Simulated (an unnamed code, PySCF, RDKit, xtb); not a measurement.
# C2HFIn−: a search for the lowest isomer, part 2 of 2

Only the formula C2HFIn− is given (charge -1). Aim: find the structure of lowest free energy at 600 K, then its properties.

xtb, the unnamed code and PySCF; isolated molecules.

**13. Density, orbitals and dipole (PBE0/def2-TZVPD)**

input.yaml reads:

```yaml
basis:
  gaussian: {orbitals: def2-TZVPD}
crystal:
  periodic: [false, false, false]
  atoms:
    - {symbol: C, position_ang: [0.382715, 1.034531, -1.246705]}
    - {symbol: C, position_ang: [-0.066599, 0.817220, -0.114223]}
    - {symbol: F, position_ang: [-2.014450, -0.584624, 2.122931]}
    - {symbol: In, position_ang: [-0.475227, 0.839967, 2.181695]}
    - {symbol: H, position_ang: [0.751382, 1.201086, -2.243748]}
total_charge: -1
hamiltonian: {xc: {name: PBE0}}
output: {forces: true, orbitals: {seedname: orbitals}}
```

Command:

```sh
$ dft run input.yaml --threads 1 --pin off --max-ram 2610MiB --events-out events.jsonl --progress --plain --runs-dir runs
```

Output (excerpt; [...] marks lines left out):

```text
Warning: RAYON_NUM_THREADS=1 ignored (pool sized by the plan → 1); use --threads N
Functional definition: PBE0
  name "PBE0"
[...]
1109 factors; their error is unknown
[...]
mean field -9978.36558558 eV, -366.6981716908 hartree, gradient 3.6e-5 eV, S^2 0.000000; 0 other end points of the search recorded, 0 dependent functions left out
[...]
reference -9978.36562260 eV, -366.6981730516 hartree; 22, 22 occupied and 157, 157 virtual orbitals, 1109 factors
Total energy: -9978.36562260 eV, -366.6981730516 hartree
Atom 0 at     0.382715     1.034531    -1.246705 Å, force    -0.351740    -0.178378     0.839287 eV/Å
Atom 1 at    -0.066599     0.817220    -0.114223 Å, force     0.479596     0.255448    -1.074251 eV/Å
Atom 2 at    -2.014450    -0.584624     2.122931 Å, force     0.194763     0.184752     0.033431 eV/Å
Atom 3 at    -0.475227     0.839967     2.181695 Å, force    -0.209401    -0.209107    -0.095839 eV/Å
Atom 4 at     0.751382     1.201086    -2.243748 Å, force    -0.113219    -0.052714     0.297371 eV/Å
Dipole moment:     0.353317     0.360382     0.205374 e Å
```

Wall time 9.3 s (1 thread of Arm Neoverse V1, shared host).

**14. Frequencies after a tight-binding relaxation (GFN2-xTB)**

start.xyz reads:

```xyz
5
c679
C      0.382715     1.034531    -1.246705
C     -0.066599     0.817220    -0.114223
F     -2.014450    -0.584624     2.122931
In    -0.475227     0.839967     2.181695
H      0.751382     1.201086    -2.243748
```

Command:

```sh
$ xtb start.xyz --gfn 2 --ohess tight --chrg -1
```

Output (excerpt; [...] marks lines left out):

```text
* xtb version 6.7.1
[...]
          :  # basis functions                  23          :
[...]
          :  # electrons                        20          :
[...]
          :  Hamiltonian                  GFN2-xTB          :
[...]
          :  net charge                         -1          :
          :  unpaired electrons                  0          :
[...]
   *** convergence criteria satisfied after 12 iterations ***
[...]
   *** GEOMETRY OPTIMIZATION CONVERGED AFTER 15 ITERATIONS ***
[...]
   *** convergence criteria satisfied after 3 iterations ***
[...]
         ::                     SUMMARY                     ::
         :::::::::::::::::::::::::::::::::::::::::::::::::::::
         :: total energy             -10.948633530069 Eh    ::
         :: gradient norm              0.000156111825 Eh/a0 ::
         :: HOMO-LUMO gap              4.510801057193 eV    ::
         ::.................................................::
         :: SCC energy               -11.070945590710 Eh    ::
         :: -> isotropic ES            0.164225782141 Eh    ::
         :: -> anisotropic ES          0.013901124967 Eh    ::
         :: -> anisotropic XC          0.006922670785 Eh    ::
         :: -> dispersion             -0.002711848705 Eh    ::
         :: repulsion energy           0.122312060642 Eh    ::
         :: add. restraining           0.000000000000 Eh    ::
         :: total charge              -1.000000000000 e     ::
         :::::::::::::::::::::::::::::::::::::::::::::::::::::
[...]
        10        2.0000           -0.1537526              -4.1838 (HOMO)
        11                          0.0120163               0.3270 (LUMO)
[...]
     #   Z          covCN         q      C6AA      α(0)
     1   6          1.907    -0.163    35.766     9.658
     2   6          1.721    -0.268    39.561    10.180
     3   9          0.604    -0.574    15.974     4.714
     4  49          1.344     0.081   449.072    51.780
     5   1          0.926    -0.075     4.773     3.416
[...]
          | TOTAL ENERGY              -10.948633530069 Eh   |
          | TOTAL ENTHALPY            -10.924855475036 Eh   |
          | TOTAL FREE ENERGY         -10.964742048283 Eh   |
          | GRADIENT NORM               0.000156096791 Eh/α |
[...]
```

**15. Electronic excitations (TD-B3LYP/def2-SVPD)**

An in-house driver calls PySCF's response routines at TD-B3LYP/def2-SVPD; it has no typed input.

Output:

```text
coarse grid: 26224 points
cycle   1  E = -365.2358565002  dE = -1.982e+01  |g| = 2.282e+00  |ddm| = 1.634e+01
cycle   2  E = -309.7064143429  dE =  5.553e+01  |g| = 1.060e+01  |ddm| = 1.750e+02
cycle   3  E = -366.5767920076  dE = -5.687e+01  |g| = 8.453e-01  |ddm| = 1.783e+02
cycle   4  E = -366.3443994293  dE =  2.324e-01  |g| = 1.260e+00  |ddm| = 3.647e+00
cycle   5  E = -366.7544390813  dE = -4.100e-01  |g| = 1.789e-01  |ddm| = 2.244e+00
cycle   6  E = -366.7636719296  dE = -9.233e-03  |g| = 4.972e-02  |ddm| = 4.230e-01
cycle   7  E = -366.7645004097  dE = -8.285e-04  |g| = 9.273e-03  |ddm| = 1.810e-01
cycle   8  E = -366.7645326036  dE = -3.219e-05  |g| = 3.768e-03  |ddm| = 4.675e-02
cycle   9  E = -366.7645348965  dE = -2.293e-06  |g| = 1.549e-03  |ddm| = 5.966e-03
final grid: 53440 points
cycle  10  E = -366.7643255349  dE =  1.161e-06  |g| = 3.052e-03  |ddm| = 5.309e-03
cycle  11  E = -366.7643184517  dE =  7.083e-06  |g| = 6.654e-03  |ddm| = 7.618e-03
cycle  12  E = -366.7643272995  dE = -8.848e-06  |g| = 4.788e-04  |ddm| = 5.972e-03
cycle  13  E = -366.7643273581  dE = -5.860e-08  |g| = 7.903e-05  |ddm| = 1.033e-03
cycle  14  E = -366.7643273596  dE = -1.468e-09  |g| = 6.708e-06  |ddm| = 1.772e-04
cycle  15  E = -366.7643273596  dE = -8.413e-12  |g| = 2.993e-06  |ddm| = 3.042e-05
converged SCF energy = -366.7643273596

Static polarisability (au): isotropic 91.078, principal 75.234 79.817 118.183

Singlet excitations
state   eV       nm        f      main configurations
  1   3.3826    366.5   0.11602   H->L 0.98
  2   4.1445    299.2   0.14417   H->L+1 0.99
  3   4.5005    275.5   0.19691   H->L+2 0.95
  4   4.6805    264.9   0.00046   H-1->L 0.98
  5   4.9648    249.7   0.04571   H-2->L 0.86
  6   5.0249    246.7   0.12806   H->L+3 0.91
  7   5.2404    236.6   0.17672   H->L+4 0.86
  8   5.4972    225.5   0.08092   H->L+5 0.95

Triplet excitations (Tamm-Dancoff, eV): 2.3647 3.7067 3.9226
```

The roots found:

```csv
excited state,energy (eV),strength
1,3.383,0.1160
2,4.144,0.1442
3,4.500,0.1969
4,4.681,0.0005
5,4.965,0.0457
6,5.025,0.1281
7,5.240,0.1767
8,5.497,0.0809
```

**16. One electron fewer at the same geometry (PBE0/def2-TZVPD)**

input.yaml: that of step 13 with these lines changed.

```diff
@@ -1,3 +1 @@
-basis:
-  gaussian: {orbitals: def2-TZVPD}
 crystal:
@@ -10,4 +8,5 @@
     - {symbol: H, position_ang: [0.751382, 1.201086, -2.243748]}
-total_charge: -1
+basis:
+  gaussian: {orbitals: def2-TZVPD}
+magnetization: {spin_polarized: true, initial_magnetization: 1}
 hamiltonian: {xc: {name: PBE0}}
-output: {forces: true, orbitals: {seedname: orbitals}}
```

Command:

```sh
$ dft run input.yaml --threads 1 --pin off --max-ram 2610MiB --events-out events.jsonl --progress --plain --runs-dir runs
```

Output:

```text
Warning: RAYON_NUM_THREADS=1 ignored (pool sized by the plan → 1); use --threads N
[... 2 set-up lines as earlier in the session ...]
  parameter a = 0.25
  parameter kappa = 0.804
  parameter beta = 0.06672455060314922
  exchange = (1 - a)*pbe_x(kappa = kappa, mu = beta*pi^2/3) + a*exact_x
  correlation = pbe_c(beta = beta)
1109 factors; their error is unknown
mean field evaluation 1: about -9965.4919 eV, gradient 4.6e1 eV
mean field evaluation 2: about -9895.6508 eV, gradient 1.2e2 eV
mean field evaluation 4: about -9974.2619 eV, gradient 1.4e1 eV
mean field evaluation 8: about -9975.2139 eV, gradient 1.6e-1 eV
mean field evaluation 16: about -9975.2709 eV, gradient 2.5e-3 eV
mean field -9975.27089422 eV, -366.5844438813 hartree, gradient 2.5e-5 eV, S^2 0.756751; 0 other end points of the search recorded, 0 dependent functions left out
reference -9975.27093283 eV, -366.5844453001 hartree; 22, 21 occupied and 157, 158 virtual orbitals, 1109 factors
Total energy: -9975.27093283 eV, -366.5844453001 hartree
```

Wall time 14 s (1 thread of Arm Neoverse V1, shared host).

Difference from the parent: 3.09 eV.

**17. The triplet at the same geometry (PBE0/def2-TZVPD)**

input.yaml reads:

```yaml
crystal:
  periodic: [false, false, false]
  atoms:
    - symbol: C
      position_ang: [0.382715, 1.034531, -1.246705]
    - symbol: C
      position_ang: [-0.066599, 0.817220, -0.114223]
    - symbol: F
      position_ang: [-2.014450, -0.584624, 2.122931]
    - symbol: In
      position_ang: [-0.475227, 0.839967, 2.181695]
    - symbol: H
      position_ang: [0.751382, 1.201086, -2.243748]
basis:
  gaussian:
    orbitals: def2-TZVPD
hamiltonian:
  xc: pbe0
total_charge: -1
magnetization:
  spin_polarized: true
  initial_magnetization: 2
```

Command:

```sh
$ dft run input.yaml --threads 1 --pin off --max-ram 2610MiB --events-out events.jsonl --progress --plain --runs-dir runs
```

Output (excerpt; [...] marks lines left out):

```text
Warning: RAYON_NUM_THREADS=1 ignored (pool sized by the plan → 1); use --threads N
[... 7 set-up lines as earlier in the session ...]
1109 factors; their error is unknown
mean field evaluation 1: about -9969.2960 eV, gradient 3.3e1 eV
mean field evaluation 2: about -9877.2117 eV, gradient 1.0e2 eV
mean field evaluation 4: about -9975.3239 eV, gradient 1.4e1 eV
mean field evaluation 8: about -9976.0643 eV, gradient 2.9e-1 eV
mean field evaluation 16: about -9976.1218 eV, gradient 3.4e-3 eV
mean field -9976.12180996 eV, -366.6157144577 hartree, gradient 5.2e-5 eV, S^2 2.002982; 2 other end points of the search recorded, 0 dependent functions left out
reference -9976.12184544 eV, -366.6157157615 hartree; 23, 21 occupied and 156, 158 virtual orbitals, 1109 factors
Total energy: -9976.12184544 eV, -366.6157157615 hartree
```

Run time: 15 s. Hardware: 1 thread of Arm Neoverse V1, shared host.

It lies 2.24 eV above the singlet.

**18. Stability of the closed-shell solution (PBE0/def2-SVP)**

job.py reads:

```python
# [CH-]=[C-][In+][F]
from pyscf import gto, dft

mol = gto.M(
    atom='''
C      0.382715     1.034531    -1.246705
C     -0.066599     0.817220    -0.114223
F     -2.014450    -0.584624     2.122931
In    -0.475227     0.839967     2.181695
H      0.751382     1.201086    -2.243748
''',
    charge=-1,
    basis='def2-svp',
    verbose=3,
    max_memory=1860,
    ecp={'In': 'def2-svp'},
    spin=0,
)

mf = dft.RKS(mol, xc='pbe0')
mf = mf.density_fit(auxbasis='def2-universal-jkfit')
mf.max_cycle = 100
mf.grids.level = 3
mf.kernel()
if not mf.converged:
    mf = mf.newton().run(mf.mo_coeff, mf.mo_occ)

energy = mf.e_tot
print('E(%s) = %.9f' % ('PBE0', energy))
mo_i, mo_e, stable_i, stable_e = mf.stability(internal=True, external=True, return_status=True)
print('stable: internal', stable_i, 'external', stable_e)
```

Command:

```sh
$ OMP_NUM_THREADS=1 python job.py
```

Output:

```text
converged SCF energy = -366.463315702399
E(PBE0) = -366.463315702
<class 'pyscf.df.df_jk.DFRKS'> wavefunction is stable in the internal stability analysis
<class 'pyscf.df.df_jk.DFRKS'> wavefunction is stable in the real -> complex stability analysis
<class 'pyscf.df.df_jk.DFRKS'> wavefunction is stable in the RHF/RKS -> UHF/UKS stability analysis
stable: internal True external True
```

**19. Results**

What follows sums up all 2 parts.

| quantity | value |
| --- | --- |
| lowest structure found | [CH][C][In][F] ‡, singlet, Cs |
| next finalist | [C-]#[C][InH][F], singlet, 40.2 kcal/mol higher in G |
| share at equilibrium, among the finalists | 100.0 % |
| funnel | 33 starts, 12 minima at GFN2-xTB, 7 screening runs, 3 relaxed, 3 ranked |
| harmonic wavenumbers, lowest and highest (r2SCAN-D4/def2-SVPD) | 75 and 3407 cm⁻¹ |
| rotational constants, same geometry | 0.259, 0.07801, 0.05995 cm⁻¹ |
| HOMO energy (PBE0/def2-TZVPD) | -1.25 eV |
| LUMO energy (PBE0/def2-TZVPD) | 2.88 eV |
| HOMO–LUMO gap (to an unbound level, set by the basis) (PBE0/def2-TZVPD) | 4.13 eV |
| lowest excitation (TD-B3LYP/def2-SVPD) | 3.38 eV (f = 0.116) |
| strongest of the states computed, same level | 4.50 eV (f = 0.197) |
| lowest triplet excitation, same level, Tamm-Dancoff | 2.36 eV |
| vertical detachment energy | 3.09 eV |
| vertical triplet less singlet | +2.24 eV |

In words: The lowest structure found is `[CH][C][In][F]` ‡. Among the finalists first place is clear (40.2 kcal/mol); structures outside the list aren't covered. r2SCAN-D4/def2-SVPD, r2SCAN-D4/def2-SVPD, relaxed, HF/def2-SVPD and MP2/def2-SVPD already put its bonding pattern lowest among the structures in one piece. Spin-orbit coupling, which matters for elements this heavy, is left out. In an anion, excitations above the detachment energy lie in the continuum and hang on the basis, so they needn't be bound states. The search is not exhaustive (a finite list of starts, one conformer a finalist), so a lower isomer can't be ruled out.

‡ marks the bonded skeleton alone, with all bonds drawn single: no Lewis structure was assigned that passes a check against the bond lengths.
